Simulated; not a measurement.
# Ge3PdRu: one candidate of a structure search, part 2 of 3

The task: take a trial cell of Ge3PdRu to zero force and stress.

DFT PBE, scalar-relativistic, plane waves, PAW.

## 4. Spin check on a coarse mesh

input.yaml

```yaml
crystal:
  lattice:
    - [4.7395312756, 0.0, 0.0]
    - [0.0, 4.7395312756, 0.0]
    - [0.0, 0.0, 4.7395312756]
  atoms:
    - { symbol: Ge, position: [0.0, 0.0, 0.5] }
    - { symbol: Ge, position: [0.0, 0.5, 0.0] }
    - { symbol: Ge, position: [0.5, 0.0, 0.0] }
    - { symbol: Ru, position: [0.5, 0.5, 0.5], spin: 1.0 }
    - { symbol: Pd, position: [0.0, 0.0, 0.0], spin: 1.0 }
basis:
  ecutwfc: 420
kpoints:
  mp_grid: { grid: [4, 4, 4] }
hamiltonian:
  xc: pbe
scf:
  occupations: { method: gaussian, width: 0.1 }
  lower_state_search: "off"
output:
  forces: true
  stress: true
  eigenvalues: true
  populations: true
magnetization:
  spin_polarized: true
```

Command:

```
$ dft run input.yaml --threads 1 --pin off --max-ram 2560MiB --backend cpu --events-out ev --progress --plain --runs-dir out
```

Output, cut to the lines that bear on the results:

```text
[...]
SCF converged after 28 iterations
Magnetization: 2.1211 μB (39.0606 up, 36.9394 down)
Absolute magnetization: 2.3361 μB (∫|ρ↑−ρ↓|, with the PAW one-centre terms)
Spin contamination: 0.1354 ħ² per cell (⟨S²⟩ above its minimum at these occupations)
[...]
        0.000000       1.618774       0.000000
        0.000000       0.000000       1.618774
  P = ⅓ Tr σ = 1.6188 GPa (16.188 kbar)
--- Band table (eV; the first three rows and the last of 20) ---
[...]
--- Löwdin populations: 5 sites ---
  site symbol       q [e]    m [muB]
     0     Ge     14.2604    -0.0104
     1     Ge     14.2604    -0.0104
     2     Ge     14.2604    -0.0104
     3     Ru     15.8258     2.1537
     4     Pd     17.1747    -0.0057
  spilling = 0.002873 (of n_electrons = 76.000000)
```

It took 15 s on 1 thread of Intel Xeon Platinum 8259CL at 2.50GHz (Skylake/Cascade Lake), shared host; peak memory 0.47 GiB.

Site by site:

```csv
atom,moment in the atom's sphere (μB),Löwdin electrons
Ge1,0.00,14.26
Ge2,0.00,14.26
Ge3,0.00,14.26
Ru4,2.06,15.83
Pd5,-0.01,17.17
```

The Löwdin counts miss 0.22 of the 76 electrons, which the atomic orbitals do not span, so they are no charges.

The same cell is solved with trial moments on Pd and Ru. The largest site moment that stays is 2.06 μB and the cell's total 2.12 μB. The workflow keeps spin only above 0.25 μB on a site, so spin is kept from here on.

## 5. Relaxation on the finer mesh

The end of the coarse run is made exact in the group found at a tolerance of 0.06 Å and reduced to its primitive cell.

input.yaml

```yaml
crystal:
  lattice:
    - [4.7395312756, 0.0, 0.0]
    - [0.0, 4.7395312756, 0.0]
    - [0.0, 0.0, 4.7395312756]
  atoms:
    - { symbol: Ge, position: [0.0, 0.0, 0.5] }
    - { symbol: Ge, position: [0.0, 0.5, 0.0] }
    - { symbol: Ge, position: [0.5, 0.0, 0.0] }
    - { symbol: Ru, position: [0.5, 0.5, 0.5], spin: 2.26 }
    - { symbol: Pd, position: [0.0, 0.0, 0.0] }
basis:
  ecutwfc: 420
kpoints:
  mp_grid: { grid: [8, 8, 8] }
hamiltonian:
  xc: pbe
scf:
  occupations: { method: gaussian, width: 0.1 }
output:
  forces: true
  stress: true
  eigenvalues: true
  populations: true
magnetization:
  spin_polarized: true
relax:
  adjacent_minimum: "off"
  f_tol: 0.01
  max_steps: 80
  cell: { stress_tol: 0.05 }
```

Command:

```
$ dft run input.yaml --threads 1 --pin off --max-ram 2560MiB --backend cpu --events-out ev --progress --plain --runs-dir out
```

Output:

```text
Warning: RAYON_NUM_THREADS=1 ignored (pool sized by the plan → 1); use --threads N
Engine: dft, x86_64-unknown-linux-gnu
Pseudopotentials: kind: paw
Pseudopotential: Ge, paw, valence charge 14, recommended cutoff 420 eV (normal), Ge.paw
Pseudopotential: Ru, paw, valence charge 16, recommended cutoff 420 eV (normal), Ru.paw
Pseudopotential: Pd, paw, valence charge 18, recommended cutoff 420 eV (normal), Pd.paw
Functional definition: PBE
  parameter kappa = 0.804
  parameter beta = 0.06672455060314922
  exchange = pbe_x(kappa = kappa, mu = beta*pi^2/3)
  correlation = pbe_c(beta = beta)
Crystal: 5 atoms, lattice volume = 106.465 Å³
Basis set: ecut = 420 eV, 2103 PW (Γ), exchange–correlation on 64×64×64 points (8 copies of the dense FFT grid, shifted against one another)
Bands: 47, of which v1, the nominal top of the filled ones, is band 38 counted from 1 (37 counted from 0)
Symmetry: 48 space group operations
Space group: Pm-3m (ITA 221), of the structure as read, at distance tolerance 4.7e-5 Å
Magnetic group: BNS 221.92 (UNI 1594), of the structure as read, at distance tolerance 4.7e-5 Å
k-points: 35 of 512
Non-local potential: Ge, projectors of the file, l = 0: 2, l = 1: 2, l = 2: 3, l = 3: 1
Non-local potential: Ru, projectors of the file, l = 0: 3, l = 1: 2, l = 2: 2, l = 3: 1
Non-local potential: Pd, projectors of the file, l = 0: 2, l = 1: 2, l = 2: 2, l = 3: 1
PAW form: soft (Blöchl's): semilocal exchange-correlation on the pseudo side does not see the compensation charge
PAW one-centre angular grid: Ge, 590 points (default); XC on 64 Gauss nodes
PAW one-centre angular grid: Ru, 590 points (default); XC on 64 Gauss nodes
PAW one-centre angular grid: Pd, 590 points (default); XC on 64 Gauss nodes
Initial density: superposition of atomic densities (chi_scale 0.1, normalization cell)
Starting moments: Σ|m| = 2.26 μB on 1 of 5 sites
Initial wavefunctions: pseudopotential atomic-orbital guess
Functional: x = pbe(κ = 0.804, μ = 0.2195149727645171), c = pbe(β = 0.06672455060314922)
SCF iter   1: F=—  HF=-25734.829825 eV  |F-HF|=—  |Δ(HF+E_count)|=         —  Δρ=6.65e-2 (↑6.65e-2 ↓6.06e-2)  dr2=2.62e1  dr2_m=4.30e-2  M=1.528 μB ∫|m|=2.212 μB  β_m=0.30  ethr=3.10e-3  ⟨swp⟩=6.0  Hψ=11017  notcnv=0  defer=4
Mixer restart at iter 1: flushing history
preconditioner: auto → Kerker (q_TF=auto, 2.579 Å⁻¹)  [metal: Δε(μ)=0.004 eV  Ē_g=17.149 eV  σ=0.100 eV  W_gap=0.02  n_scr=26 (ndim 8)  ℏωp=27.9 eV  f_vac=0.000  D(μ)=8.36/eV (n_scr^D=92)]
spin=Collinear: Kerker preconditioning applied to the charge; magnetization (m = ρ↑ − ρ↓) channel mixes plain (no charge-response kernel on spin).
SCF iter   2: F=—  HF=-25731.836987 eV  |F-HF|=—  |Δ(HF+E_count)|=    2.99e0  Δρ=1.48e-2 (↑1.48e-2 ↓1.46e-2)  dr2=8.87e-1  dr2_m=3.05e-3  M=1.905 μB ∫|m|=2.202 μB  β_m=0.32  ethr=3.10e-3  ⟨swp⟩=3.0  Hψ=7394  notcnv=0  defer=106
SCF iter   3: F=—  HF=-25731.718857 eV  |F-HF|=—  |Δ(HF+E_count)|=   1.18e-1  Δρ=9.37e-3 (↑9.37e-3 ↓9.21e-3)  dr2=2.36e-1  dr2_m=1.84e-3  M=1.856 μB ∫|m|=2.214 μB  β_m=0.60  ethr=1.17e-3  ⟨swp⟩=2.0  Hψ=4148  notcnv=0  defer=104
SCF iter   4: F=—  HF=-25731.700099 eV  |F-HF|=—  |Δ(HF+E_count)|=         —  Δρ=3.00e-3 (↑2.42e-3 ↓3.00e-3)  dr2=2.15e-2  dr2_m=2.86e-3  M=1.692 μB ∫|m|=2.154 μB  β_m=0.60  ethr=3.10e-4  ⟨swp⟩=2.0  Hψ=6305  notcnv=0  defer=105
Mixer restart at iter 4: flushing history
SCF iter   5: F=—  HF=-25731.699021 eV  |F-HF|=—  |Δ(HF+E_count)|=   1.08e-3  Δρ=1.67e-3 (↑1.29e-3 ↓1.67e-3)  dr2=7.63e-3  dr2_m=8.65e-4  M=1.678 μB ∫|m|=2.151 μB  β_m=0.80  ethr=2.83e-5  ⟨swp⟩=2.7  Hψ=5850  notcnv=0  defer=105
SCF iter   6: F=—  HF=-25731.698923 eV  |F-HF|=—  |Δ(HF+E_count)|=   9.79e-5  Δρ=1.26e-3 (↑8.27e-4 ↓1.26e-3)  dr2=3.37e-3  dr2_m=2.89e-4  M=1.685 μB ∫|m|=2.169 μB  β_m=0.77  ethr=1.00e-5  ⟨swp⟩=2.8  Hψ=5792  notcnv=0  defer=105
SCF iter   7: F=—  HF=-25731.698949 eV  |F-HF|=—  |Δ(HF+E_count)|=   2.61e-5  Δρ=9.90e-4 (↑3.49e-4 ↓9.90e-4)  dr2=3.63e-4  dr2_m=3.59e-4  M=1.690 μB ∫|m|=2.180 μB  β_m=0.88  ethr=4.43e-6  ⟨swp⟩=2.7  Hψ=6246  notcnv=0  defer=105
SCF iter   8: F=—  HF=-25731.699466 eV  |F-HF|=—  |Δ(HF+E_count)|=   5.17e-4  Δρ=8.09e-4 (↑1.96e-4 ↓8.09e-4)  dr2=3.70e-4  dr2_m=2.01e-4  M=1.708 μB ∫|m|=2.200 μB  β_m=0.94  ethr=4.77e-7  ⟨swp⟩=2.0  Hψ=5992  notcnv=0  defer=105
SCF iter   9: F=—  HF=-25731.699777 eV  |F-HF|=—  |Δ(HF+E_count)|=   3.11e-4  Δρ=5.62e-4 (↑1.08e-4 ↓5.62e-4)  dr2=1.54e-4  dr2_m=8.28e-5  M=1.714 μB ∫|m|=2.207 μB  β_m=0.97  ethr=4.77e-7  ⟨swp⟩=2.0  Hψ=5971  notcnv=0  defer=105
SCF iter  10: F=—  HF=-25731.700016 eV  |F-HF|=—  |Δ(HF+E_count)|=   2.39e-4  Δρ=3.46e-4 (↑5.54e-5 ↓3.46e-4)  dr2=9.08e-5  dr2_m=3.12e-5  M=1.717 μB ∫|m|=2.211 μB  β_m=0.99  ethr=2.03e-7  ⟨swp⟩=2.0  Hψ=5991  notcnv=0  defer=105
SCF iter  11: F=—  HF=-25731.700216 eV  |F-HF|=—  |Δ(HF+E_count)|=   2.00e-4  Δρ=2.68e-4 (↑7.77e-5 ↓2.68e-4)  dr2=9.56e-5  dr2_m=1.88e-5  M=1.722 μB ∫|m|=2.214 μB  β_m=0.91  ethr=1.19e-7  ⟨swp⟩=2.0  Hψ=5967  notcnv=0  defer=105
SCF iter  12: F=—  HF=-25731.700261 eV  |F-HF|=—  |Δ(HF+E_count)|=   4.46e-5  Δρ=1.05e-4 (↑4.02e-5 ↓1.05e-4)  dr2=3.05e-5  dr2_m=2.98e-6  M=1.727 μB ∫|m|=2.219 μB  β_m=0.96  ethr=1.19e-7  ⟨swp⟩=2.0  Hψ=5995  notcnv=0  defer=105
SCF iter  13: F=—  HF=-25731.700266 eV  |F-HF|=—  |Δ(HF+E_count)|=   4.79e-6  Δρ=3.81e-5 (↑1.16e-5 ↓3.81e-5)  dr2=4.43e-6  dr2_m=3.57e-7  M=1.728 μB ∫|m|=2.219 μB  β_m=0.98  ethr=4.02e-8  ⟨swp⟩=2.0  Hψ=3676  notcnv=0  defer=105
SCF iter  14: F=—  HF=-25731.700266 eV  |F-HF|=—  |Δ(HF+E_count)|=   2.58e-7  Δρ=9.46e-6 (↑4.27e-6 ↓9.46e-6)  dr2=2.74e-7  dr2_m=1.67e-8  M=1.727 μB ∫|m|=2.219 μB  β_m=0.99  ethr=5.83e-9  ⟨swp⟩=2.0  Hψ=3741  notcnv=0  defer=105
SCF iter  15: F=—  HF=-25731.700266 eV  |F-HF|=—  |Δ(HF+E_count)|=   4.34e-8  Δρ=5.18e-6 (↑2.11e-6 ↓5.18e-6)  dr2=1.07e-7  dr2_m=4.25e-9  M=1.727 μB ∫|m|=2.219 μB  β_m=0.96  ethr=3.61e-10  ⟨swp⟩=2.6  Hψ=5314  notcnv=0  defer=105
SCF iter  16: F=—  HF=-25731.700266 eV  |F-HF|=—  |Δ(HF+E_count)|=   5.98e-9  Δρ=3.22e-6 (↑7.67e-7 ↓3.22e-6)  dr2=3.15e-8  dr2_m=2.22e-9  M=1.727 μB ∫|m|=2.219 μB  β_m=0.91  ethr=1.41e-10  ⟨swp⟩=2.0  Hψ=3767  notcnv=0  defer=105
SCF iter  17: F=-25731.700266 eV  HF=-25731.700266 eV  |F-HF|=3.85e-8  |Δ(HF+E_count)|=   3.13e-9  Δρ=3.35e-6 (↑8.23e-7 ↓3.35e-6)  dr2=4.27e-8  dr2_m=1.93e-9  M=1.727 μB ∫|m|=2.219 μB  ethr=4.14e-11  ⟨swp⟩=8.3  Hψ=11224  notcnv=0
SCF 1 converged in 17 iterations: F = -25731.700266 eV  dr2 = 4.27e-8
relax step   1: F+E_penalty+E_count = -25731.70026590 eV  Δ(F+E_penalty+E_count) = +0.000e0 eV  max|allowed force component| = 1.702e-28 eV/Å  Δτ_max = 0.0000 Å  P = +1.492 GPa  Ω = 106.465 Å³  (17 SCF iters, dr2 threshold 1.00e-7 eV, accepted)
[... 20 lines left out ...]
relax step   2: F+E_penalty+E_count = -25731.70987589 eV  Δ(F+E_penalty+E_count) = -9.610e-3 eV  max|allowed force component| = 5.130e-29 eV/Å  Δτ_max = 0.0000 Å  P = +0.232 GPa  Ω = 108.356 Å³  energy of the carried Pulay correction = -4.621e-4 eV  (12 SCF iters, dr2 threshold 5.00e-7 eV, accepted)
[... 16 lines left out ...]
relax step   3: F+E_penalty+E_count = -25731.71005389 eV  Δ(F+E_penalty+E_count) = -1.780e-4 eV  max|allowed force component| = 4.265e-29 eV/Å  Δτ_max = 0.0000 Å  P = +0.006 GPa  Ω = 108.712 Å³  energy of the carried Pulay correction = -5.481e-4 eV  (11 SCF iters, dr2 threshold 1.35e-7 eV, accepted)
[... 18 lines left out ...]
relax step   4: F+E_penalty+E_count = -25731.71057870 eV  Δ(F+E_penalty+E_count) = -5.248e-4 eV  max|allowed force component| = 3.392e-29 eV/Å  Δτ_max = 0.0000 Å  P = +0.004 GPa  Ω = 108.712 Å³  stress off target by 3.56e-3 GPa  SCF on the basis re-selected at this cell (its energy is not comparable with the rows above)  (13 SCF iters)
basis re-selected at this cell: Δ(F+E_penalty+E_count) = -5.248e-4 eV, ΔP = -0.002 GPa vs the last step (what re-selecting the basis moved, of the pressure what is left beyond the Pulay correction that the steps carried, after the strain that the cell walked since its last selection, with what the two solves' SCF thresholds leave and, on support functions, any second-order correction that the steps lacked; it is no measure of the basis error at this ecutwfc). This SCF's stress stands 3.56e-3 GPa from its target on what of the cell is left free (relax.cell.stress_tol is 5.00e-2 GPa) and its largest allowed force component is 3.39e-29 eV/Å (relax.f_tol is 1.00e-2 eV/Å): within both
SCF converged after 13 iterations
Magnetization: 1.7862 μB (38.8931 up, 37.1069 down)
Absolute magnetization: 2.3170 μB (∫|ρ↑−ρ↓|, with the PAW one-centre terms)
Spin contamination: 0.1924 ħ² per cell (⟨S²⟩ above its minimum at these occupations)
Per-site moments (μB) at R_I (Å): [(-0.021485335889622738, 0.9843567908350761), (-0.02148533588962272, 0.9843567908350761), (-0.02148533588962309, 0.9843567908350761), (1.9514655404167613, 1.3920907238130207), (-0.024403416436980213, 0.9843567908350761)]
Free energy (F): -25731.710579 eV
Harris-Foulkes:  -25731.710579 eV  (|F-HF|=1.09e-11)
Internal energy: -25731.672802 eV  (E = F + TS)
E sigma→0 (E₀):  -25731.691690 eV
Entropy (-TS):   -0.037777 eV (-7.555 meV/atom)
Fermi energy:    10.614435 eV
--- Per-component energies (eV) ---
  E_band       = -931.542240
  E_kinetic    = 1356.365234
  E_local      = -11865.486769  (includes V_loc(G=0)·N_el)
  E_nonlocal   = 1811.856203
  E_hartree    = 4939.506621
  E_xc         = -580.757668
  E_vxc        = -637.133291  (∫ρ·V_xc dr)
  E_paw        = -13263.693017  (= ΣΔE_a)
  E_vpaw       = -1476.157704  (= ΣTr[D̂ρ^β])
  E_aug_tail   = 0.000971  (compensation charges beyond the density's cutoff)
  E_ewald      = -8129.464376
  E_smearing   = -0.037777  (= −TS)
  E_closure    = 0.000000  (closes the sum)
  Σ components = -25731.710579   (vs F -25731.710579, Δ=0.00e0)
--- Forces (eV/Å), atoms counted from 1 ---
  atom   1  Ge    -0.00000000    -0.00000000    -0.00000000
  atom   2  Ge    -0.00000000    -0.00000000     0.00000000
  atom   3  Ge    -0.00000000    -0.00000000    -0.00000000
  atom   4  Ru    -0.00000000     0.00000000     0.00000000
  atom   5  Pd     0.00000000    -0.00000000     0.00000000
  max |Σ_I F_I| component: 6.18e-29 eV/Å
--- Stress (GPa, compression-positive) ---
        0.003558       0.000000       0.000000
        0.000000       0.003558       0.000000
        0.000000       0.000000       0.003558
  P = ⅓ Tr σ = 0.0036 GPa (0.036 kbar)
--- Band table (eV; the first three rows and the last of 70) ---
  k-point 0 ↑: bands = ["-75.0449", "-61.9068", "-40.8217", "-40.8217", "-40.8217", "-31.9588", "-31.9588", "-31.9588", "-14.2274", "-14.2274", "-14.2228", "-14.2217", "-14.2217", "-14.2217", "-14.2096", "-14.2096", "-14.2038", "-14.2021", "-14.2021", "-14.2021", "-14.1529", "-14.1529", "-14.1529", "-0.3511", "2.4012", "2.4012", "6.4885", "6.4885", "6.4885", "7.6220", "7.6220", "7.6220", "8.3283", "8.3283", "9.2935", "9.2935", "9.2935", "9.8548", "9.8548", "10.8405", "12.3184", "12.3184", "12.3184", "13.4664", "13.4664", "13.4664", "17.8733"]
[... 3 lines left out ...]
--- Relaxed structure (3 steps of the walk, 3 accepted, 1 SCFs on fresh bases) ---
  F+E_penalty+E_count = -25731.71057870 eV   max|allowed force component| = 3.392e-29 eV/Å   (the final SCF, on the basis selected at the relaxed cell)
  cell:  # Å, volume = 108.7116 Å³
    - [4.772638985867037, -3.851859888774472e-34, -4.81482486096809e-34]
    - [-3.851859888774472e-34, 4.772638985867037, -3.2098832406453924e-35]
    - [-4.81482486096809e-34, -3.2098832406453924e-35, 4.772638985867037]
  atoms:
    - { symbol: Ge, position: [5.553511738343441e-35, 2.9799331278902927e-35, 0.49999999999999994] }
    - { symbol: Ge, position: [-2.153678942430899e-34, 0.49999999999999994, 3.1831103866128975e-35] }
    - { symbol: Ge, position: [0.49999999999999994, 1.1107023476690115e-34, 4.7408027034670037e-36] }
    - { symbol: Ru, position: [0.49999999999999994, 0.49999999999999994, 0.49999999999999994] }
    - { symbol: Pd, position: [3.196655537193248e-34, -9.2107023952999e-35, -8.804347877863989e-36] }
--- Löwdin populations: 5 sites ---
  site symbol       q [e]    m [muB]
     0     Ge     14.2572    -0.0779
     1     Ge     14.2572    -0.0779
     2     Ge     14.2572    -0.0779
     3     Ru     15.8402     2.0398
     4     Pd     17.1797    -0.0193
  spilling = 0.002742 (of n_electrons = 76.000000)
```

Wall time 2.2 min (1 thread of Intel Xeon Platinum 8259CL at 2.50GHz (Skylake/Cascade Lake), shared host); peak memory 0.61 GiB.

Relaxation path:

| step | energy from step 1 (eV/cell) | largest force component (eV/Å) | pressure (GPa) | volume (Å³) |
| --- | --- | --- | --- | --- |
| 1 | 0.0000 | 0.0000 | 1.49 | 106.46 |
| 2 | -0.0096 | 0.0000 | 0.23 | 108.36 |
| 3 | -0.0098 | 0.0000 | 0.01 | 108.71 |
| 4 | -0.0103 | 0.0000 | 0.00 | 108.71 |

Step 1 is the start. Step 4 repeats the geometry before it on a plane-wave basis chosen anew for that cell, so its energy need not be comparable with the rows above.

|  | before | after | change |
| --- | --- | --- | --- |
| a (Å) | 4.740 | 4.773 | +0.7 % |
| b (Å) | 4.740 | 4.773 | +0.7 % |
| c (Å) | 4.740 | 4.773 | +0.7 % |
| volume (Å³/atom) | 21.29 | 21.74 | +2.1 % |
| shortest distance (Å) | 2.370 | 2.386 | +0.7 % |
| space group (0.01 Å) | Pm-3m | Pm-3m | same |

The run keeps the 48 symmetry operations of the start, so it could not have lowered the symmetry.

Per atom:

| atom | moment in the atom's sphere (μB) | Löwdin electrons |
| --- | --- | --- |
| Ge1 | -0.02 | 14.26 |
| Ge2 | -0.02 | 14.26 |
| Ge3 | -0.02 | 14.26 |
| Ru4 | 1.95 | 15.84 |
| Pd5 | -0.02 | 17.18 |

The Löwdin counts miss 0.21 of the 76 electrons, which the atomic orbitals do not span, so they are no charges.

(Part 2 of 3 ends here.)
